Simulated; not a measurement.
# AlGaSbN: lattice vibrations and screening, part 4 of 4

Aim: for AlGaSbN, relax the cell, relax to small forces and stress and get the zone-centre modes.

DFT PBE, scalar-relativistic, plane waves, PAW. The steps go on from the part before. This is a trial structure built by rule; it need not be a known or stable form of this composition.

### Step 6. Changing settings: accuracy high

The input, input.yaml:

```yaml
crystal:
  lattice:
    - [3.1978932499, 0.0, 0.0]
    - [0.0, 4.0836853252, 0.0]
    - [0.0, 0.0, 5.8453009362]
  atoms:
    - { symbol: Al, position: [0.5, 0.5, 0.4130423613] }
    - { symbol: Ga, position: [0.0, 0.0, 0.1256108462] }
    - { symbol: Sb, position: [0.5, 0.0, 0.7168197319] }
    - { symbol: "N", position: [0.0, 0.5, 0.2445270606] }
basis:
  ecutwfc: 420
kpoints:
  mp_grid: { grid: [12, 12, 8] }
hamiltonian:
  xc: pbe
scf:
  occupations: { method: fermi_dirac, width: 0.15 }
output:
  forces: true
  eigenvalues: true
  stress: true
accuracy: high
```

Run with:

```bash
> dft run input.yaml --threads 2 --pin off --max-ram 7168MiB --backend cpu --events-out ev --progress --plain --runs-dir out
```

The program printed, cut to the lines that bear on the results:

```text
Warning: RAYON_NUM_THREADS=2 ignored (pool sized by the plan → 2); use --threads N
band count auto-derived: 23 (N_el = 36.0; filled up to band 18; 22 by the electrons, moments and atoms)
[...]
Pseudopotentials: kind: paw
Pseudopotential: Al, paw, valence charge 3, recommended cutoff 420 eV (normal), Al.paw
Pseudopotential: Ga, paw, valence charge 13, recommended cutoff 420 eV (normal), Ga.paw
[...]
  atom   1  Al     0.00000000     0.00000000     0.00006416
  atom   2  Ga     0.00000000     0.00000000     0.00005202
  atom   3  Sb     0.00000000     0.00000000    -0.00018859
  atom   4  N      0.00000000     0.00000000     0.00007052
[...]
--- Stress (GPa, compression-positive) ---
        0.000084       0.000000       0.000000
        0.000000      -0.001104       0.000000
        0.000000       0.000000       0.000335
  P = ⅓ Tr σ = -0.0002 GPa (-0.002 kbar)
--- Band table (eV; the first three rows and the last of 245) ---
[... band rows left out ...]
[...]
```

It took 36 s on 2 threads of Intel Xeon Platinum 8259CL at 2.50GHz (Skylake/Cascade Lake), shared host; peak memory 0.67 GiB.

| run | ending | energy change | pressure (GPa) | gap (eV) | force (eV/Å) | cycles | time |
| --- | --- | --- | --- | --- | --- | --- | --- |
| step 5 | converged | 0 | 0.0 | 0.00 | 0.00 | 44 | 4.5 min |
| variant | converged | 0.0 meV/atom | 0.0 | 0.00 | 0.00 | 9 | 36 s |

The changed input (accuracy level) leaves the energy the same to the digits printed.

### Step 7. Linear response at Γ

The input, input.yaml:

```yaml
crystal:
  lattice:
    - [3.1978932499, 0.0, 0.0]
    - [0.0, 4.0836853252, 0.0]
    - [0.0, 0.0, 5.8453009362]
  atoms:
    - { symbol: Al, position: [0.5, 0.5, 0.4130423613] }
    - { symbol: Ga, position: [0.0, 0.0, 0.1256108462] }
    - { symbol: Sb, position: [0.5, 0.0, 0.7168197319] }
    - { symbol: "N", position: [0.0, 0.5, 0.2445270606] }
basis:
  ecutwfc: 420
kpoints:
  mp_grid: { grid: [12, 12, 8] }
hamiltonian:
  xc: pbe
scf:
  occupations: { method: fermi_dirac, width: 0.15 }
output:
  eigenvalues: true
phonons:
  method: dfpt
  eigenvectors: true
```

Run with:

```bash
> dft run input.yaml --threads 2 --pin off --max-ram 7168MiB --backend cpu --events-out ev --progress --plain --runs-dir out
```

The program printed:

```text
Warning: RAYON_NUM_THREADS=2 ignored (pool sized by the plan → 2); use --threads N
band count auto-derived: 23 (N_el = 36.0; filled up to band 18; 22 by the electrons, moments and atoms)
zone centre: on kpoints.mp_grid the ground state, and the responses unless they are solved on pairs of k-points, stand on 245 of the mesh's 1152 k-points, reduced under 4 symmetry operations, with k and −k counted as one. Each operation leaves every solved displacement unchanged or reverses it
[... 11 set-up lines as earlier in the session ...]
Crystal: 4 atoms, lattice volume = 76.335 Å³
Basis set: ecut = 420 eV, 1485 PW (Γ), exchange–correlation on 48×60×80 points (8 copies of the dense FFT grid, shifted against one another)
Bands: 23, of which v1, the nominal top of the filled ones, is band 18 counted from 1 (17 counted from 0)
[... 1 set-up line as earlier in the session ...]
k-points: 245 of 1152 (time reversal used)
[... 12 set-up lines as earlier in the session ...]
SCF iter   1: F=—  HF=-11189.570722 eV  |F-HF|=—  |Δ(HF+E_count)|=         —  Δρ=3.14e-3  dr2=1.88e-2  ethr=1.77e-3  ⟨swp⟩=6.0  Hψ=28297  notcnv=0
preconditioner: auto → LDOS  [metal: Δε(μ)=0.022 eV  Ē_g=12.859 eV  σ=0.150 eV  W_gap=0.04  n_scr=16 (ndim 8)  ℏωp=21.7 eV  f_vac=0.021  D(μ)=1.11/eV (n_scr^D=4)  β→1.0]
SCF iter   2: F=—  HF=-11189.568768 eV  |F-HF|=—  |Δ(HF+E_count)|=   1.95e-3  Δρ=2.33e-3  dr2=9.52e-3  ethr=5.22e-5  ⟨swp⟩=2.1  Hψ=12272  notcnv=0
SCF iter   3: F=—  HF=-11189.566380 eV  |F-HF|=—  |Δ(HF+E_count)|=   2.39e-3  Δρ=4.73e-4  dr2=4.35e-4  ethr=2.64e-5  ⟨swp⟩=2.0  Hψ=9978  notcnv=0
SCF iter   4: F=—  HF=-11189.566296 eV  |F-HF|=—  |Δ(HF+E_count)|=   8.34e-5  Δρ=1.26e-4  dr2=9.44e-6  ethr=1.21e-6  ⟨swp⟩=2.0  Hψ=10065  notcnv=0
SCF iter   5: F=—  HF=-11189.566300 eV  |F-HF|=—  |Δ(HF+E_count)|=   3.49e-6  Δρ=3.47e-5  dr2=9.47e-7  ethr=2.62e-8  ⟨swp⟩=2.0  Hψ=10119  notcnv=0
SCF iter   6: F=—  HF=-11189.566295 eV  |F-HF|=—  |Δ(HF+E_count)|=   4.31e-6  Δρ=1.80e-5  dr2=1.52e-7  ethr=2.63e-9  ⟨swp⟩=2.0  Hψ=8860  notcnv=0
SCF iter   7: F=—  HF=-11189.566295 eV  |F-HF|=—  |Δ(HF+E_count)|=   2.62e-8  Δρ=4.46e-6  dr2=1.21e-8  ethr=4.23e-10  ⟨swp⟩=2.0  Hψ=9886  notcnv=0
SCF iter   8: F=—  HF=-11189.566295 eV  |F-HF|=—  |Δ(HF+E_count)|=   7.54e-9  Δρ=1.17e-6  dr2=8.56e-10  ethr=3.37e-11  ⟨swp⟩=2.0  Hψ=8631  notcnv=0
SCF iter   9: F=—  HF=-11189.566295 eV  |F-HF|=—  |Δ(HF+E_count)|=  5.84e-10  Δρ=2.48e-7  dr2=4.23e-11  ethr=2.38e-12  ⟨swp⟩=2.2  Hψ=7961  notcnv=0
SCF iter  10: F=-11189.566295 eV  HF=-11189.566295 eV  |F-HF|=3.64e-12  |Δ(HF+E_count)|=  3.09e-11  Δρ=6.22e-8  dr2=2.38e-12  ethr=1.00e-12  ⟨swp⟩=6.0  Hψ=24787  notcnv=0
the search or the solves at the SCF's close seem to have found levels that the self-consistency loop had missed (the run counts 1). By its estimate they hold under 1e-12 electrons; where the run keeps them, the occupations were computed again with them
SCF 1 converged in 10 iterations: F = -11189.566295 eV  dr2 = 2.38e-12
DFPT response loops at Γ: preconditioner auto → Kerker (q_TF=auto, 2.407 Å⁻¹) (partly filled bands, converged f_vac=0.021); β = 1.00, the filter's whole step (`scf.mixing.beta` (0.50) is not read by the response loops under this deck's `scf.mixing.preconditioner`; to damp them name `kerker` or `kerker_dos`, under which they read `scf.mixing.beta`, and type it under 1.00, their step now; both keys bind the ground state too); Broyden in place of MSR1
SCF converged after 10 iterations
Free energy (F): -11189.566295 eV
Harris-Foulkes:  -11189.566295 eV  (|F-HF|=3.64e-12)
Internal energy: -11189.482963 eV  (E = F + TS)
E sigma→0 (E₀):  -11189.524629 eV
Entropy (-TS):   -0.083332 eV (-20.833 meV/atom)
Fermi energy:    8.567878 eV
--- Per-component energies (eV) ---
  E_band       = -226.971944
  E_kinetic    = 474.903313
  E_local      = -4046.324069  (includes V_loc(G=0)·N_el)
  E_nonlocal   = 843.907546
  E_hartree    = 1844.718942
  E_xc         = -306.750171
  E_vxc        = -258.722272  (∫ρ·V_xc dr)
  E_paw        = -7159.642077  (= ΣΔE_a)
  E_vpaw       = -930.174296  (= ΣTr[D̂ρ^β])
  E_aug_tail   = -0.000045  (compensation charges beyond the density's cutoff)
  E_ewald      = -2840.296403
  E_smearing   = -0.083332  (= −TS)
  E_closure    = 0.000000  (closes the sum)
  Σ components = -11189.566295   (vs F -11189.566295, Δ=0.00e0)
--- Band table (eV; the first three rows and the last of 245) ---
  k-point 0: bands = ["-20.4084", "-20.3225", "-20.2486", "-20.2298", "-20.2110", "-7.4231", "-6.6834", "-6.6162", "-6.5880", "-6.5233", "-6.1481", "-2.2247", "1.7540", "3.6448", "5.1952", "5.2593", "6.9000", "7.7255", "10.3723", "11.9526", "12.7085", "13.6493", "14.8558"]
  k-point 1: bands = ["-20.4084", "-20.3225", "-20.2486", "-20.2298", "-20.2109", "-7.4218", "-6.6833", "-6.6163", "-6.5881", "-6.5233", "-6.1395", "-2.2779", "1.8370", "3.6610", "5.1440", "5.1970", "7.0694", "7.6492", "10.4698", "11.9508", "12.8717", "13.3737", "14.5753"]
  k-point 2: bands = ["-20.4083", "-20.3225", "-20.2486", "-20.2298", "-20.2109", "-7.4186", "-6.6829", "-6.6165", "-6.5883", "-6.5233", "-6.1183", "-2.4010", "2.0399", "3.7013", "4.8934", "5.2017", "7.4740", "7.4937", "10.7060", "11.9462", "12.5542", "13.2836", "14.3582"]
  k-point 244: bands = ["-20.3618", "-20.2942", "-20.2875", "-20.2287", "-20.1889", "-6.8670", "-6.6883", "-6.5985", "-6.5928", "-6.5497", "-5.6116", "0.6616", "2.0101", "2.2378", "4.1407", "4.8354", "4.9340", "5.5317", "10.0949", "11.3617", "11.3969", "12.9459", "13.8072"]
--- Phonons (Γ-DFPT): 12 representative perturbations + reference, on 245 of 1152 k-points (Σ response iterations 40) ---
  k mesh reduced under 4 symmetry operations, with k and −k counted as one. Each operation leaves every solved displacement unchanged or reverses it
  ASR residual: 1.583e-4 → 0.000e0 eV/Å²; symmetrization residual: 2.025e-5 eV/Å²
  ASR residual per site (eV/Å²): 8.85e-5 4.93e-5 1.82e-5 1.58e-4
  Γ frequencies (cm⁻¹): 0.00 0.00 0.00 79.15 100.37 139.60 161.85 235.84 253.61 281.08 503.02 717.22
  non-analytic LO–TO correction: not included (Born effective charges unavailable; polar crystals: no LO–TO splitting at Γ)
```

It took 6 min on 2 threads of Intel Xeon Platinum 8259CL at 2.50GHz (Skylake/Cascade Lake), shared host; peak memory 1.8 GiB.

The optical modes at Γ, the three translations left out (i: imaginary):

| cm⁻¹ | THz | modes |
| --- | --- | --- |
| 79 | 2.37 | 1 |
| 100 | 3.01 | 1 |
| 140 | 4.19 | 1 |
| 162 | 4.85 | 1 |
| 236 | 7.07 | 1 |
| 254 | 7.60 | 1 |
| 281 | 8.43 | 1 |
| 503 | 15.08 | 1 |
| 717 | 21.50 | 1 |

Displacements in the lowest optical mode (79 cm⁻¹), eigenvector over the root of the mass, scaled so that the longest move is 1.

| atom | x | y | z |
| --- | --- | --- | --- |
| Al1 | -0.47 | 0.00 | 0.00 |
| Ga2 | -1.00 | 0.00 | 0.00 |
| Sb3 | 0.73 | 0.00 | 0.00 |
| N4 | -0.46 | 0.00 | 0.00 |

Displacements in the highest mode (717 cm⁻¹), eigenvector over the root of the mass, scaled so that the longest move is 1.

| atom | x | y | z |
| --- | --- | --- | --- |
| Al1 | 0.49 | 0.00 | 0.00 |
| Ga2 | 0.01 | 0.00 | 0.00 |
| Sb3 | 0.00 | 0.00 | 0.00 |
| N4 | -1.00 | 0.00 | 0.00 |

### Step 8. Summary of results

What follows sums up all 4 parts. Changes of volume or cell count from the first structure of part 1.

| quantity | value |
| --- | --- |
| relaxed cell | a = 3.198 Å, b = 4.084 Å, c = 5.845 Å, α = 90.00°, β = 90.00°, γ = 90.00° |
| space group (0.01 Å) | Pmm2 (No. 25) |
| volume | 19.08 Å³/atom |
| formation energy (elements from runs with the same settings, not shown) | -0.12 eV/atom |
| optical modes at Γ | 79 to 717 cm⁻¹ |
| step 6, run with accuracy high (against step 5) | 0.0 meV/atom |

**Reading.** Relaxation raised the volume by 24.5 %. The shape changed too: the edges of the input's cell moved by -9.1, +16.1, +18.0 %. All optical modes at Γ are real, so no distortion that keeps the cell lowers the energy to second order; that says nothing of other wave vectors. The runs treat Sb without spin-orbit coupling. For a metal these values are sensitive to the k mesh.
